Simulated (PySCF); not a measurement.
# SiHF3: spin-spin couplings and electronic excitations at several levels of theory, part 2 of 2

PySCF 2.14.0. Atoms count from 0. Earlier steps stand in the parts before.

## (10) TDDFT and polarisability: B3LYP/def2-SVPD

The job: settings as JSON, then the geometry in Å.

```
{"job": {"kind": "uv", "xc": "B3LYP", "basis": "def2-SVPD", "ip": true}, "charge": 0, "multiplicity": 1}
F     -0.131182     1.414772    -0.502896
Si     0.179740    -0.027689     0.112549
F     -0.653304    -1.110981    -0.717306
F      1.734744    -0.329817    -0.102254
H     -0.169754    -0.075885     1.535441
```

Level: TDDFT B3LYP/def2-SVPD, vertical, gas phase, core orbitals frozen in the response.

Log:

```text
coarse grid: 5504 points
cycle   1  E = -589.3435914685  dE =  2.946e-01  |g| = 8.105e-01  |ddm| = 2.886e+00
cycle   2  E = -589.1656105033  dE =  1.780e-01  |g| = 1.345e+00  |ddm| = 1.793e+00
cycle   3  E = -589.4554153655  dE = -2.898e-01  |g| = 3.380e-02  |ddm| = 9.774e-01
cycle   4  E = -589.4556409650  dE = -2.256e-04  |g| = 8.810e-03  |ddm| = 9.686e-02
cycle   5  E = -589.4556569525  dE = -1.599e-05  |g| = 4.180e-04  |ddm| = 1.746e-02
cycle   6  E = -589.4556569952  dE = -4.269e-08  |g| = 1.168e-04  |ddm| = 6.077e-04
final grid: 52112 points
cycle   7  E = -589.5233475518  dE = -6.965e-06  |g| = 2.253e-03  |ddm| = 1.404e-02
cycle   8  E = -589.5233464951  dE =  1.057e-06  |g| = 3.449e-03  |ddm| = 3.550e-03
cycle   9  E = -589.5233483506  dE = -1.856e-06  |g| = 6.705e-05  |ddm| = 2.294e-03
cycle  10  E = -589.5233483511  dE = -4.424e-10  |g| = 4.516e-05  |ddm| = 8.002e-05
cycle  11  E = -589.5233483514  dE = -2.885e-10  |g| = 1.703e-05  |ddm| = 4.098e-05
converged SCF energy = -589.5233483514

Static polarisability (au): isotropic 24.713, principal 24.561 24.573 25.005

Singlet excitations
state   eV       nm        f      main configurations
  1  10.4686    118.4   0.08789   H->L+1 0.93
  2  10.4724    118.4   0.08779   H->L+2 0.93
  3  10.5723    117.3   0.09724   H->L 0.98
  4  11.0087    112.6   0.00000   H-1->L 0.95
  5  11.3208    109.5   0.00746   H-1->L+1 0.81, H-3->L 0.15
  6  11.3245    109.5   0.00710   H-1->L+2 0.81, H-2->L 0.15
  7  11.4309    108.5   0.23112   H->L+3 0.93
  8  11.4802    108.0   0.05665   H-3->L 0.40, H-3->L+1 0.13, H-2->L+2 0.11
  9  11.4852    108.0   0.05745   H-2->L 0.38, H-2->L+1 0.13, H-3->L+2 0.12
 10  11.5615    107.2   0.00002   H-2->L+2 0.52, H-3->L+1 0.47

Triplet excitations (Tamm-Dancoff, eV): 9.5713 9.5752 9.6306 10.5820
Vertical ionisation energy (delta-SCF) = 14.2235 eV
```

Wall time 20 s (1 thread of Arm Neoverse V2, shared host); peak memory 0.44 GiB.

In short: HOMO -11.22 eV, LUMO 0.14 eV; lowest singlet 10.47 eV.

## (11) Excited states and response: PBE0/def2-SVPD

The job: settings as JSON, then the geometry in Å.

```
{"job": {"kind": "uv", "xc": "PBE0", "basis": "def2-SVPD", "ip": true}, "charge": 0, "multiplicity": 1}
F     -0.131182     1.414772    -0.502896
Si     0.179740    -0.027689     0.112549
F     -0.653304    -1.110981    -0.717306
F      1.734744    -0.329817    -0.102254
H     -0.169754    -0.075885     1.535441
```

Level: TDDFT PBE0/def2-SVPD, vertical, gas phase, core orbitals frozen in the response.

Log:

```text
coarse grid: 5504 points
cycle   1  E = -588.9261213582  dE =  2.707e-01  |g| = 7.541e-01  |ddm| = 2.842e+00
cycle   2  E = -588.8143226782  dE =  1.118e-01  |g| = 1.139e+00  |ddm| = 1.649e+00
cycle   3  E = -589.0240335118  dE = -2.097e-01  |g| = 3.090e-02  |ddm| = 8.357e-01
cycle   4  E = -589.0242054665  dE = -1.720e-04  |g| = 6.858e-03  |ddm| = 7.667e-02
cycle   5  E = -589.0242151365  dE = -9.670e-06  |g| = 2.010e-04  |ddm| = 1.593e-02
final grid: 52112 points
cycle   6  E = -589.0951714498  dE = -8.535e-06  |g| = 5.765e-04  |ddm| = 2.592e-02
cycle   7  E = -589.0951714581  dE = -8.338e-09  |g| = 5.903e-04  |ddm| = 1.405e-03
cycle   8  E = -589.0951715101  dE = -5.200e-08  |g| = 1.211e-04  |ddm| = 4.702e-04
cycle   9  E = -589.0951715124  dE = -2.315e-09  |g| = 1.510e-05  |ddm| = 1.084e-04
cycle  10  E = -589.0951715124  dE = -2.524e-11  |g| = 8.717e-06  |ddm| = 1.692e-05
converged SCF energy = -589.0951715124

Static polarisability (au): isotropic 24.412, principal 24.296 24.308 24.632

Singlet excitations
state   eV       nm        f      main configurations
  1  10.6017    116.9   0.09885   H->L+1 0.94
  2  10.6061    116.9   0.09876   H->L+2 0.94
  3  10.8478    114.3   0.10395   H->L 0.98
  4  11.3272    109.5   0.00000   H-1->L 0.91
  5  11.5955    106.9   0.01644   H-1->L+1 0.85, H-3->L 0.09
  6  11.5999    106.9   0.01626   H-1->L+2 0.85, H-2->L 0.09
  7  11.6235    106.7   0.26232   H->L+3 0.95
  8  11.7422    105.6   0.04330   H-3->L 0.34, H-3->L+1 0.15, H-2->L+2 0.13
  9  11.7477    105.5   0.04314   H-2->L 0.31, H-2->L+1 0.16, H-3->L+2 0.14
 10  11.8302    104.8   0.00001   H-2->L+2 0.51, H-3->L+1 0.46

Triplet excitations (Tamm-Dancoff, eV): 9.5326 9.5365 9.7465 10.7150
Vertical ionisation energy (delta-SCF) = 14.2299 eV
```

Wall time 13 s (1 thread of Arm Neoverse V2, shared host); peak memory 0.44 GiB.

This run: HOMO -11.44 eV, LUMO 0.49 eV; lowest singlet 10.60 eV.

## (12) TDDFT and polarisability: BHandHLYP/def2-SVPD

The job: settings as JSON, then the geometry in Å.

```
{"job": {"kind": "uv", "xc": "BHandHLYP", "basis": "def2-SVPD", "ip": true}, "charge": 0, "multiplicity": 1}
F     -0.131182     1.414772    -0.502896
Si     0.179740    -0.027689     0.112549
F     -0.653304    -1.110981    -0.717306
F      1.734744    -0.329817    -0.102254
H     -0.169754    -0.075885     1.535441
```

With the program's defaults for keys left out, this is: TDDFT BHandHLYP/def2-SVPD, vertical, gas phase, core orbitals frozen in the response.

Log:

```text
coarse grid: 5504 points
cycle   1  E = -589.2530079786  dE =  2.076e-01  |g| = 7.530e-01  |ddm| = 2.785e+00
cycle   2  E = -589.2394202880  dE =  1.359e-02  |g| = 8.472e-01  |ddm| = 1.523e+00
cycle   3  E = -589.3528617704  dE = -1.134e-01  |g| = 3.460e-02  |ddm| = 6.064e-01
cycle   4  E = -589.3530815411  dE = -2.198e-04  |g| = 6.599e-03  |ddm| = 6.138e-02
cycle   5  E = -589.3530921592  dE = -1.062e-05  |g| = 5.898e-04  |ddm| = 2.171e-02
cycle   6  E = -589.3530922616  dE = -1.024e-07  |g| = 7.929e-05  |ddm| = 1.294e-03
final grid: 52112 points
cycle   7  E = -589.3969833494  dE = -3.259e-06  |g| = 1.443e-03  |ddm| = 9.546e-03
cycle   8  E = -589.3969833101  dE =  3.936e-08  |g| = 1.570e-03  |ddm| = 1.714e-03
cycle   9  E = -589.3969836849  dE = -3.748e-07  |g| = 3.498e-05  |ddm| = 1.004e-03
cycle  10  E = -589.3969836852  dE = -2.841e-10  |g| = 1.237e-05  |ddm| = 8.282e-05
converged SCF energy = -589.3969836852

Static polarisability (au): isotropic 23.022, principal 22.880 22.891 23.295

Singlet excitations
state   eV       nm        f      main configurations
  1  11.1532    111.2   0.13372   H->L+1 0.93
  2  11.1573    111.1   0.13376   H->L+2 0.93
  3  11.6588    106.3   0.12024   H->L 0.94
  4  12.1723    101.9   0.38110   H->L+3 0.94
  5  12.2615    101.1   0.00000   H-1->L 0.70, H-1->L+3 0.11
  6  12.6681     97.9   0.01212   H-3->L 0.35, H-1->L+1 0.14, H-3->L+1 0.08
  7  12.6735     97.8   0.01205   H-2->L 0.34, H-1->L+2 0.14, H-2->L+1 0.08
  8  12.7302     97.4   0.11924   H-1->L+1 0.66, H-3->L 0.09
  9  12.7336     97.4   0.12039   H-1->L+2 0.66, H-2->L 0.09
 10  13.0059     95.3   0.00000   H-2->L+2 0.45, H-3->L+1 0.43

Triplet excitations (Tamm-Dancoff, eV): 10.0047 10.0084 10.2179 11.3092
Vertical ionisation energy (delta-SCF) = 14.7177 eV
```

Wall time 8.9 s (1 thread of Arm Neoverse V2, shared host); peak memory 0.44 GiB.

This run: HOMO -13.08 eV, LUMO 0.97 eV; lowest singlet 11.15 eV.

## (13) Run by run: spin-spin couplings

Couplings (Hz), each a mean over the pairs like the one named, with basis size and wall time:

```csv
run,F0–Si1,Si1–H4,F0–F2,F0–H4,functions,time
B3LYP/aug-cc-pVTZ-J,432.2,-424.1,-112.2,96.9,226,18 s
B3LYP/def2-TZVP,411.3,-335.0,-132.0,84.0,136,8.2 s
B3LYP/cc-pVTZ,375.0,-315.3,-122.9,77.8,138,8.4 s
B3LYP/6-31G*,285.5,-326.1,-80.0,78.4,62,3 s
```

## (14) Run by run: electronic excitations

Excitations and ground-state properties, with basis size and wall time:

```
                run  lowest singlet (eV)  brightest (eV)      f  gap (eV)  α (Å³)  μ (D)  functions   time
       HF/def2-SVPD                12.01           13.24  0.340     17.94    3.13   1.78        101    2 s
      LDA/def2-SVPD                 9.80            9.80  0.082      9.39    3.90   1.57        101   13 s
      PBE/def2-SVPD                 9.76           10.61  0.084      9.40    3.88   1.50        101   22 s
    B3LYP/def2-SVPD                10.47           11.43  0.231     11.36    3.66   1.61        101   20 s
     PBE0/def2-SVPD                10.60           11.62  0.262     11.93    3.62   1.61        101   13 s
BHandHLYP/def2-SVPD                11.15           12.17  0.381     14.04    3.41   1.72        101  8.9 s
```

## (15) Results

This closing draws on all 2 parts.

| quantity | value |
| --- | --- |
| point group | C3v |
| rotational constants (main isotopes) | 6.92, 6.91, 3.98 GHz |
| largest coupling of the table (B3LYP/aug-cc-pVTZ-J) | 1J(F,Si) F0–Si1, 432.2 Hz |
| lowest singlet (HF/def2-SVPD) | 12.01 eV (103 nm), f = 0.205 |
| brightest single state of those computed | state 4, 13.24 eV, f = 0.340 |
| lowest triplet | 10.27 eV |
| vertical ionisation energy (ΔSCF) | 14.41 eV |
| range of J(F0,Si1), mean over like pairs | 285.5 to 432.2 Hz |
| range of the lowest singlet | 9.76 to 12.01 eV |

In words: Single values in the summary come from the first run of each kind that ended normally (B3LYP/aug-cc-pVTZ-J; HF/def2-SVPD), which need not be the best level. Relaxing lowered the energy by 0.114 eV in 9 steps; the close pair that moved most is Si1–H4, from 1.419 to 1.466 Å. Of the pairs tabulated at B3LYP/aug-cc-pVTZ-J, F0–Si1 (mean over like pairs) couples most strongly (432.2 Hz; Fermi contact 348.9 Hz). Density functionals describe couplings to fluorine poorly, F–F couplings above all, so those rows are rough. The first singlet state (HOMO→LUMO+1 0.85) lies at 12.01 eV and is bright; of the 10 states computed, the strongest absorption comes from states 1 to 2 together at 12.01 eV. The lowest triplet lies 1.74 eV below the lowest singlet (triplets in Tamm-Dancoff, singlets in full TDDFT). At HF/def2-SVPD, the highest states lie near or above the ionisation energy, where they hang on the basis. ΔSCF puts the ionisation energy at 14.41 eV, 1.15 eV below −ε(HOMO). The coupling F0–Si1, as a mean over pairs of its kind, runs from 285.5 Hz (B3LYP/6-31G*) to 432.2 Hz (B3LYP/aug-cc-pVTZ-J). The lowest singlet runs from 9.76 eV (PBE/def2-SVPD) to 12.01 eV (HF/def2-SVPD), while the orbital gap spans 9.39 to 17.94 eV: the excitation energy moves far less from run to run than the orbital gap does. The lowest state need not be the same one in every run. The runs solved for a few states only, so the brightest column depends on that window. Couplings from bases without tight functions are rough.
